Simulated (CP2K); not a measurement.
**B2H2Cl2F2 (SMILES F[BH-]1[Cl+][BH-](F)[Cl+]1): a chain of runs**

Wanted: a structure relaxation (AM1), then vibrational wavenumbers of B2H2Cl2F2. 

The results are computed with CP2K 2026.2.

3 further runs of the same task are left out: 2 that didn't finish, 1 set aside as unsound or not needed.

## (1) The system as given

B2H2Cl2F2 has 8 atoms, charge 0, and is taken as a singlet. As SMILES, `F[BH-]1[Cl+][BH-](F)[Cl+]1`. All atoms were displaced at random from a relaxed shape. The run starts from this shape.

Bond lengths: F1–B2 1.309 Å, B2–Cl3 1.954 Å, Cl3–B4 1.944 Å, B4–F5 1.320 Å, B2–Cl6 1.957 Å, B4–Cl6 1.954 Å, B2–H7 1.208 Å, B4–H8 1.168 Å. Some angles: F1–B2–Cl3 110.7°, F1–B2–Cl6 112.4°, Cl3–B2–Cl6 91.9°, B2–Cl3–B4 87.9°, Cl3–B4–F5 107.6°, Cl3–B4–Cl6 92.3°, F5–B4–Cl6 108.7°, B2–Cl6–B4 87.6°, F1–B2–H7 118.9°, Cl3–B2–H7 108.9°.

## (2) A structure relaxation at AM1 (run 1)

File molecule.pdb:

```
HETATM    1 F    MOL A   1       1.138  -1.287   1.471  1.00  0.00           F
HETATM    2 B    MOL A   1       1.124  -0.273   0.643  1.00  0.00           B
HETATM    3 Cl   MOL A   1       0.377  -0.803  -1.083  1.00  0.00          CL
HETATM    4 B    MOL A   1      -1.174   0.293  -0.668  1.00  0.00           B
HETATM    5 F    MOL A   1      -1.211   1.281  -1.542  1.00  0.00           F
HETATM    6 Cl   MOL A   1      -0.366   0.948   0.986  1.00  0.00          CL
HETATM    7 H    MOL A   1       2.147   0.342   0.455  1.00  0.00           H
HETATM    8 H    MOL A   1      -2.135  -0.342  -0.474  1.00  0.00           H
END
```

File run.inp:

```
&GLOBAL
  PROJECT run
  RUN_TYPE GEO_OPT
  PRINT_LEVEL LOW
&END GLOBAL

# ionic moves
&MOTION
  &GEO_OPT
    OPTIMIZER BFGS
    MAX_ITER 100
    MAX_FORCE 1.0E-04
    RMS_FORCE 6.7E-05
  &END GEO_OPT
  # extra output
  &PRINT
    &TRAJECTORY
      &EACH
        GEO_OPT 1
      &END EACH
    &END TRAJECTORY
    &FORCES ON
      &EACH
        GEO_OPT 1
      &END EACH
    &END FORCES
    &RESTART OFF
    &END RESTART
    &RESTART_HISTORY OFF
    &END RESTART_HISTORY
  &END PRINT
&END MOTION

&FORCE_EVAL
  METHOD QUICKSTEP
  &DFT
    # Quickstep
    &QS
      METHOD AM1
      EPS_DEFAULT 1.0E-10
      &SE
        &COULOMB
          CUTOFF [angstrom] 50
          RC_RANGE [angstrom] 0
        &END COULOMB
        &EXCHANGE
          CUTOFF [angstrom] 50
          RC_RANGE [angstrom] 0
        &END EXCHANGE
      &END SE
    &END QS
    &POISSON
      PERIODIC NONE
      POISSON_SOLVER ANALYTIC
    &END POISSON
    &SCF
      SCF_GUESS ATOMIC
      EPS_SCF 1.0E-07
      MAX_SCF 150
      ADDED_MOS 2
      &DIAGONALIZATION
        ALGORITHM STANDARD
      &END DIAGONALIZATION
      &MIXING
        METHOD DIRECT_P_MIXING
        ALPHA 0.4
      &END MIXING
    &END SCF
    # extra output
    &PRINT
      &MOMENTS
        PERIODIC F
        REFERENCE COM
        MAX_MOMENT 1
      &END MOMENTS
      &MULLIKEN OFF
      &END MULLIKEN
      &HIRSHFELD OFF
      &END HIRSHFELD
    &END PRINT
  &END DFT
  &SUBSYS
    &CELL
      ABC 20.3 18.6 19
      PERIODIC NONE
    &END CELL
    &TOPOLOGY
      COORD_FILE_NAME molecule.pdb
      COORD_FILE_FORMAT PDB
      CONN_FILE_FORMAT OFF
      &CENTER_COORDINATES
      &END CENTER_COORDINATES
    &END TOPOLOGY
  &END SUBSYS
&END FORCE_EVAL
```

On the command line:

```bash
$ OMP_NUM_THREADS=1 cp2k.psmp -i run.inp > run.out 2>&1
```

Log:

```text
CP2K| version string:                                       CP2K version 2026.2
[...]
 GLOBAL| Method name                                                        CP2K
[...]
 GLOBAL| Run type                                                        GEO_OPT
[...]
                             - Atoms:                                          8
[...]
                             - Spherical basis functions:                     26
[...]
 Number of electrons:                                                         36
[...]
     1 P_Mix/Diag. 0.40E+00    0.0     0.81991830       -63.6401156029 -6.36E+01
[...]
  *** SCF run converged in    16 steps ***
[...]
 ENERGY| Total FORCE_EVAL ( QS ) energy [hartree]            -69.452653106940602
[...]
 OPT| Step number                                                              0
[...]
 OPT| Total energy [hartree]                                      -69.4526531069
[...]
 OPT| Step number                                                              6
[...]
 OPT| Total energy [hartree]                                      -69.4581720807
[...]
 OPT| Step number                                                              7
[...]
 OPT| Total energy [hartree]                                      -69.4581723878
[...]
 ***                    GEOMETRY OPTIMIZATION COMPLETED                      ***
[...]
    10 DIIS/Diag.  0.93E-07    0.0     0.00000005       -69.4581723878  0.00E+00
  *** SCF run converged in    10 steps ***
  Core-core repulsion energy [eV]:                           2832.57015638873645
  Core Hamiltonian energy [eV]:                             -3118.73041701899001
  Two-electron integral energy [eV]:                        -3207.78546037671231
  Electronic energy [eV]:                                   -4722.62314720734594
  Total energy [eV]:                                        -1890.05299081860926
  Atomic reference energy [eV]:                              1879.64568801121845
  Heat of formation [kcal/mol]:                              -239.99812320589913
[...]
 SE_DIPOLE| Moment [Debye]         -0.01384079       0.03080140      -0.03074351
 SE_DIPOLE| Derivative [a.u.]       0.00000000       0.00000000       0.00000000
 ENERGY| Total FORCE_EVAL ( QS ) energy [hartree]            -69.458172387775164
[...]
```

It took 1.3 s on 1 thread of Intel Xeon Platinum 8488C (Sapphire Rapids), shared host; peak memory 0.19 GiB.

The path in brief:

| step | energy from the first frame kept (eV) | largest force (eV/Å) |
| --- | --- | --- |
| 1 | 0.0000 | 0.5492 |
| 2 | -0.0169 | 0.3819 |
| 3 | -0.0211 | 0.1069 |
| 4 | -0.0224 | 0.0657 |
| 5 | -0.0228 | 0.0475 |
| 6 | -0.0229 | 0.0120 |
| 7 | -0.0229 | 0.0040 |
| 8 | -0.0229 | 0.0040 |

After the run. Bond lengths: F1–B2 1.307 Å, B2–Cl3 1.974 Å, Cl3–B4 1.973 Å, B4–F5 1.307 Å, B2–Cl6 1.973 Å, B4–Cl6 1.974 Å, B2–H7 1.199 Å, B4–H8 1.199 Å. Some angles: F1–B2–Cl3 112.4°, F1–B2–Cl6 112.5°, Cl3–B2–Cl6 92.9°, B2–Cl3–B4 87.1°, Cl3–B4–F5 112.5°, Cl3–B4–Cl6 92.9°, F5–B4–Cl6 112.5°, B2–Cl6–B4 87.1°, F1–B2–H7 123.6°, Cl3–B2–H7 105.4°.

## (3) The harmonic vibrations at AM1 (run 2)

File molecule.xyz:

```xyz
8

F     11.283465     7.995951    11.044620
B     11.256935     8.987877    10.194095
Cl    10.523201     8.456796     8.440517
B      9.005024     9.656953     8.824302
F      8.907962    10.633589     7.961722
Cl     9.774608    10.241872    10.545013
H     12.206649     9.676185     9.947260
H      8.094161     8.933781     9.114471
```

File cp2k_ase.py:

```python
import numpy as np
from ase.io import read
from ase.calculators.cp2k import CP2K
from ase.vibrations import Vibrations
from ase.thermochemistry import IdealGasThermo

atoms = read("molecule.xyz")
atoms.set_cell([20.1, 18.6, 19.1])
atoms.center()
template = """
&FORCE_EVAL
 METHOD Quickstep
 &DFT
  &QS
   METHOD AM1
   EPS_DEFAULT 1.0E-10
   &SE
    &COULOMB
     CUTOFF [angstrom] 50
     RC_RANGE [angstrom] 0
    &END COULOMB
    &EXCHANGE
     CUTOFF [angstrom] 50
     RC_RANGE [angstrom] 0
    &END EXCHANGE
   &END SE
  &END QS
  &POISSON
   PERIODIC NONE
   POISSON_SOLVER ANALYTIC
  &END POISSON
  &SCF
   SCF_GUESS ATOMIC
   EPS_SCF 1.0E-08
   MAX_SCF 150
   ADDED_MOS 2
   &DIAGONALIZATION
    ALGORITHM STANDARD
   &END DIAGONALIZATION
   &MIXING
    METHOD DIRECT_P_MIXING
    ALPHA 0.4
   &END MIXING
  &END SCF
  &PRINT
   &MOMENTS
    PERIODIC F
    REFERENCE COM
    MAX_MOMENT 1
   &END MOMENTS
   &MULLIKEN OFF
   &END MULLIKEN
   &HIRSHFELD OFF
   &END HIRSHFELD
  &END PRINT
 &END DFT
 &SUBSYS
 &END SUBSYS
&END FORCE_EVAL
"""
calc = CP2K(command="cp2k.psmp -s", label="qs", inp=template, basis_set=None, basis_set_file=None, potential_file=None, pseudo_potential=None, xc=None, cutoff=None, max_scf=None, charge=None, uks=False,
            force_eval_method=None, print_level="LOW", poisson_solver=None, stress_tensor=False)
atoms.calc = calc
energy = atoms.get_potential_energy()
print(f"energy {energy:.6f} eV")
vib = Vibrations(atoms, delta=0.005)
vib.run()
vib.summary()
modes = vib.get_energies()[-18:]
thermo = IdealGasThermo(vib_energies=modes, potentialenergy=energy, atoms=atoms, geometry="nonlinear", symmetrynumber=2, spin=0, ignore_imag_modes=True)
thermo.get_gibbs_energy(temperature=298.15, pressure=101325.0)
```

On the command line:

```bash
$ OMP_NUM_THREADS=1 python cp2k_ase.py
```

Log:

```text
energy -1890.052991 eV
---------------------
  #    meV     cm^-1
---------------------
  0    0.4i      3.4i
  1    0.3i      2.8i
  2    0.1i      0.8i
  3    0.0i      0.0i
  4    0.0       0.0
  5    0.0       0.3
  6    4.5      36.0
  7   32.7     264.0
  8   34.7     279.6
  9   40.0     322.7
 10   51.3     413.6
 11   53.2     429.0
 12   55.6     448.5
 13   82.0     661.0
 14   86.6     698.2
 15   86.8     700.0
 16  104.3     841.5
 17  115.4     930.7
 18  123.8     998.5
 19  124.7    1006.1
 20  225.9    1822.1
 21  227.5    1834.8
 22  396.7    3199.9
 23  396.8    3200.5
---------------------
Zero-point energy: 1.121 eV
Enthalpy components at T = 298.15 K:
===============================
Enthalpy components at T = 298.15 K:
===============================
E_pot              -1890.053 eV
E_ZPE                  1.121 eV
Cv_trans (0->T)        0.039 eV
Cv_rot (0->T)          0.039 eV
Cv_vib (0->T)          0.097 eV
-------------------------------
U                  -1888.758 eV
===============================
(C_v -> C_p)           0.026 eV
-------------------------------
H                  -1888.732 eV
===============================

Entropy components at T = 298.15 K and P = 101325.0 Pa:
=================================================
{"":15s}{"S":13s}     {"T*S:13s}
S_trans (1 bar)    0.0017599 eV/K        0.525 eV
S_rot              0.0011580 eV/K        0.345 eV
S_elec             0.0000000 eV/K        0.000 eV
S_vib              0.0006059 eV/K        0.181 eV
S (1 bar -> P)    -0.0000011 eV/K       -0.000 eV
-------------------------------------------------
S                  0.0035227 eV/K        1.050 eV
=================================================

Free energy components at T = 298.15 K and P = 101325.0 Pa:
=======================
    H      -1888.732 eV
 -T*S         -1.050 eV
-----------------------
    G      -1889.782 eV
=======================
```

qs.out:

```text
CP2K| version string:                                       CP2K version 2026.2
 CP2K| Input file name                                                    qs.inp

 GLOBAL| Basis set file name                                           BASIS_SET
 GLOBAL| Potential file name                                           POTENTIAL
 GLOBAL| Coordinate file name                                      __STD_INPUT__
 GLOBAL| Method name                                                        CP2K
 GLOBAL| Project name                                                         qs
 GLOBAL| Run type                                                   ENERGY_FORCE
 GLOBAL| FFT library                                                       FFTW3
 GLOBAL| Diagonalization library                                       ScaLAPACK
 GLOBAL| Global print level                                                  LOW
 GLOBAL| Total number of message passing processes                             1
 GLOBAL| Number of threads for this process                                    1
 GLOBAL| CPU model name                          Intel(R) Xeon(R) Platinum 8488C

 GENERATE|  Preliminary Number of Bonds generated:                             0
 GENERATE|  Achieved consistency in connectivity generation.

 *** WARNING in qs_kind_types.F:2264 :: Information provided in the input ***
 *** file regarding BASIS for KIND <F> will be ignored!                   ***

 *** WARNING in qs_kind_types.F:2264 :: Information provided in the input ***
 *** file regarding BASIS for KIND <B> will be ignored!                   ***

 *** WARNING in qs_kind_types.F:2264 :: Information provided in the input ***
 *** file regarding BASIS for KIND <Cl> will be ignored!                  ***

 *** WARNING in qs_kind_types.F:2264 :: Information provided in the input ***
 *** file regarding BASIS for KIND <H> will be ignored!                   ***

[... 88 lines left out ...]
  Heat of formation [kcal/mol]:                              -239.99812321973903
[... 4 lines left out ...]
 SE_DIPOLE| Derivative [a.u.]       0.00000000       0.00000000       0.00000000
[... 41 lines left out ...]
  Heat of formation [kcal/mol]:                              -239.99645000164546
[... 4 lines left out ...]
 SE_DIPOLE| Derivative [a.u.]       0.00000000       0.00000000       0.00000000
[... 45 lines left out ...]
  Heat of formation [kcal/mol]:                              -239.99706127367421
[... 4 lines left out ...]
 SE_DIPOLE| Derivative [a.u.]       0.00000000       0.00000000       0.00000000
[... 47 lines left out ...]
  Heat of formation [kcal/mol]:                              -239.98237177905668
[... 4 lines left out ...]
 SE_DIPOLE| Derivative [a.u.]       0.00000000       0.00000000       0.00000000
[... 47 lines left out ...]
  Heat of formation [kcal/mol]:                              -239.98265853194243
[... 4 lines left out ...]
 SE_DIPOLE| Derivative [a.u.]       0.00000000       0.00000000       0.00000000
[... 45 lines left out ...]
  Heat of formation [kcal/mol]:                              -239.98619340205451
[... 4 lines left out ...]
 SE_DIPOLE| Derivative [a.u.]       0.00000000       0.00000000       0.00000000
[... 50 lines left out ...]
  Heat of formation [kcal/mol]:                              -239.98616128792415
[... 4 lines left out ...]
 SE_DIPOLE| Derivative [a.u.]       0.00000000       0.00000000       0.00000000
[... 8 lines left out ...]

 Number of orbital functions:                                                 26
 Number of independent orbital functions:                                     26

 SCF WAVEFUNCTION OPTIMIZATION

  Step     Update method      Time    Convergence         Total energy    Change
  ------------------------------------------------------------------------------
     1 P_Mix/Diag. 0.40E+00    0.0     0.01957450       -69.4575303145 -6.95E+01
     2 P_Mix/Diag. 0.40E+00    0.0     0.01453406       -69.4577188437 -1.89E-04
     3 DIIS/Diag.  0.13E-02    0.0     0.01691261       -69.4578583571 -1.40E-04
     4 DIIS/Diag.  0.52E-03    0.0     0.00088126       -69.4581547228 -2.96E-04
     5 DIIS/Diag.  0.10E-02    0.0     0.00059646       -69.4581521893  2.53E-06
     6 DIIS/Diag.  0.71E-03    0.0     0.00158228       -69.4581540223 -1.83E-06
     7 DIIS/Diag.  0.24E-04    0.0     0.00006207       -69.4581559587 -1.94E-06
     8 DIIS/Diag.  0.24E-05    0.0     0.00000510       -69.4581559611 -2.44E-09
     9 DIIS/Diag.  0.10E-05    0.0     0.00000322       -69.4581559612 -1.08E-10
    10 DIIS/Diag.  0.24E-06    0.0     0.00000050       -69.4581559613 -2.07E-11
    11 DIIS/Diag.  0.14E-06    0.0     0.00000050       -69.4581559613 -9.09E-13
    12 DIIS/Diag.  0.73E-07    0.0     0.00000014       -69.4581559613 -4.69E-13
    13 DIIS/Diag.  0.73E-07    0.0     0.00000009       -69.4581559613 -8.53E-14
    14 DIIS/Diag.  0.65E-07    0.0     0.00000013       -69.4581559613  7.11E-14
    15 DIIS/Diag.  0.44E-07    0.0     0.00000008       -69.4581559613 -1.42E-13
    16 DIIS/Diag.  0.31E-07    0.0     0.00000002       -69.4581559613  0.00E+00
    17 DIIS/Diag.  0.28E-07    0.0     0.00000002       -69.4581559613  2.84E-14
    18 DIIS/Diag.  0.25E-07    0.0     0.00000003       -69.4581559613 -5.68E-14
    19 DIIS/Diag.  0.19E-07    0.0     0.00000002       -69.4581559613  0.00E+00
    20 DIIS/Diag.  0.15E-07    0.0     0.00000001       -69.4581559613  2.84E-14
    21 DIIS/Diag.  0.13E-07    0.0     0.00000001       -69.4581559613 -2.84E-14
    22 DIIS/Diag.  0.10E-07    0.0     0.00000001       -69.4581559613 -2.84E-14
    23 DIIS/Diag.  0.83E-08    0.0     8.6495E-09       -69.4581559613  2.84E-14

  *** SCF run converged in    23 steps ***

  Core-core repulsion energy [eV]:                           2832.93448658266107
  Core Hamiltonian energy [eV]:                             -3118.53229849969239
  Two-electron integral energy [eV]:                        -3208.90946382712673
  Electronic energy [eV]:                                   -4722.98703041325552

  Tot
```

Run time: 6.6 s. Hardware: 1 thread of Intel Xeon Platinum 8488C (Sapphire Rapids), shared host; peak memory 0.19 GiB.

## (4) Results

| quantity | value |
| --- | --- |
| run 1, AM1: total energy at the end | -69.45817 Eh |
| run 1, AM1: dipole moment | 0.05 D |
| run 1, AM1: heat of formation | -240.0 kcal/mol |
| run 2, AM1: lowest harmonic wavenumber | 36 cm⁻¹ |
| run 2, AM1: highest harmonic wavenumber | 3200 cm⁻¹ |
| run 2, AM1: zero-point energy | 108.2 kJ/mol |

**Reading.** The optimisation (run 1, AM1) took 7 steps. All 18 modes (run 2, AM1) are real, so the shape is a minimum at this level.
